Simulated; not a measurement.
# HgI3: a trial structure relaxed

Where does HgI3 go from the start given, LaBr3 type (P6_3/m, No. 176)?

Program: an electronic-structure code. Level of theory: DFT PBE, scalar-relativistic, plane waves, PAW. These are calculated values, not measurements.

1 further run of the same task is left out (it didn't finish).

## Step 1: The structure to begin with

The structure is hexagonal, space group P6_3/m (No. 176). Conventional cell: a = 8.912 Å, b = 8.912 Å, c = 5.048 Å, α = 90.00°, β = 90.00°, γ = 120.00°. Around Hg (site symmetry -6) lie 9 I at 3.46 to 3.53 Å. I (site symmetry m) has 3 Hg at 3.46 to 3.53 Å as nearest neighbours.

Structure file:

```xyz
8
Lattice="8.9116 0.0000 0.0000 -4.4558 7.7176 0.0000 0.0000 0.0000 5.0482" Properties=species:S:1:pos:R:3 pbc="T T T"
Hg    0.0000    5.1451    1.2621
Hg    4.4558    2.5725    3.7862
I     2.1002    2.3059    1.2621
I    -0.9469    2.9718    3.7862
I     5.8645    0.6659    1.2621
I     2.3556    5.4118    3.7862
I     5.4026    4.7459    1.2621
I    -1.4087    7.0518    3.7862
```

## Step 2: A first look at the start

File input.yaml:

```yaml
crystal:
  lattice:
    - [8.9115611438, 0.0, 0.0]
    - [-4.4557805719, 7.7176383379, 0.0]
    - [0.0, 0.0, 5.0482210271]
  atoms:
    - { symbol: Hg, position: [0.3333333333, 0.6666666667, 0.25] }
    - { symbol: Hg, position: [0.6666666667, 0.3333333333, 0.75] }
    - { symbol: I, position: [0.38506, 0.29878, 0.25] }
    - { symbol: I, position: [0.08628, 0.38506, 0.75] }
    - { symbol: I, position: [0.70122, 0.08628, 0.25] }
    - { symbol: I, position: [0.61494, 0.70122, 0.75] }
    - { symbol: I, position: [0.91372, 0.61494, 0.25] }
    - { symbol: I, position: [0.29878, 0.91372, 0.75] }
basis:
  ecutwfc: 420
kpoints:
  mp_grid: { grid: [3, 3, 4] }
hamiltonian:
  xc: pbe
scf:
  occupations: { method: gaussian, width: 0.1 }
  lower_state_search: "off"
output:
  forces: true
  stress: true
  eigenvalues: true
```

Started as:

```
> dft run input.yaml --threads 1 --pin off --max-ram 2560MiB --backend cpu --events-out ev --progress --plain --runs-dir out
```

Standard output (excerpt; [...] marks lines left out):

```text
Warning: RAYON_NUM_THREADS=1 ignored (pool sized by the plan → 1); use --threads N
[...]
Pseudopotentials: kind: paw
Pseudopotential: Hg, paw, valence charge 20, recommended cutoff 420 eV (normal), Hg.paw
Pseudopotential: I, paw, valence charge 17, recommended cutoff 420 eV (normal), I.paw
Functional definition: PBE
[...]
Crystal: 8 atoms, lattice volume = 347.197 Å³
Basis set: ecut = 420 eV, 6743 PW (Γ), exchange–correlation on 120×120×72 points (8 copies of the dense FFT grid, shifted against one another)
Bands: 86, of which v1, the nominal top of the filled ones, is band 71 counted from 1 (70 counted from 0)
Symmetry: 12 space group operations
Space group: P63/m (ITA 176), of the structure as read, at distance tolerance 7.0e-5 Å
[...]
Entropy (-TS):   -0.109801 eV (-13.725 meV/atom)
Fermi energy:    4.419521 eV
[...]
--- Forces (eV/Å), atoms counted from 1 ---
  atom   1  Hg     0.00000000    -0.00000000     0.00000000
  atom   2  Hg    -0.00000000     0.00000000    -0.00000000
  atom   3  I      0.14134487     0.02247516     0.00000000
  atom   4  I      0.05120838     0.13364583    -0.00000000
  atom   5  I     -0.09013649     0.11117067    -0.00000000
  atom   6  I     -0.14134487    -0.02247516    -0.00000000
  atom   7  I     -0.05120838    -0.13364583     0.00000000
  atom   8  I      0.09013649    -0.11117067     0.00000000
[...]
--- Stress (GPa, compression-positive) ---
       -1.771021       0.000000      -0.000000
       -0.000000      -1.771021      -0.000000
       -0.000000      -0.000000      -2.968838
  P = ⅓ Tr σ = -2.1703 GPa (-21.703 kbar)
--- Band table (eV; the first three rows and the last of 9) ---
[...]
```

Wall time 28 s (1 thread of Arm Neoverse N1, shared host); peak memory 0.63 GiB.

Read-out: pressure -2.2 GPa, largest force 0.14 eV/Å, gap on this mesh none (metal). By this gap the next run takes a mesh of 6×6×8.

(Continued in part 2 of 3.)
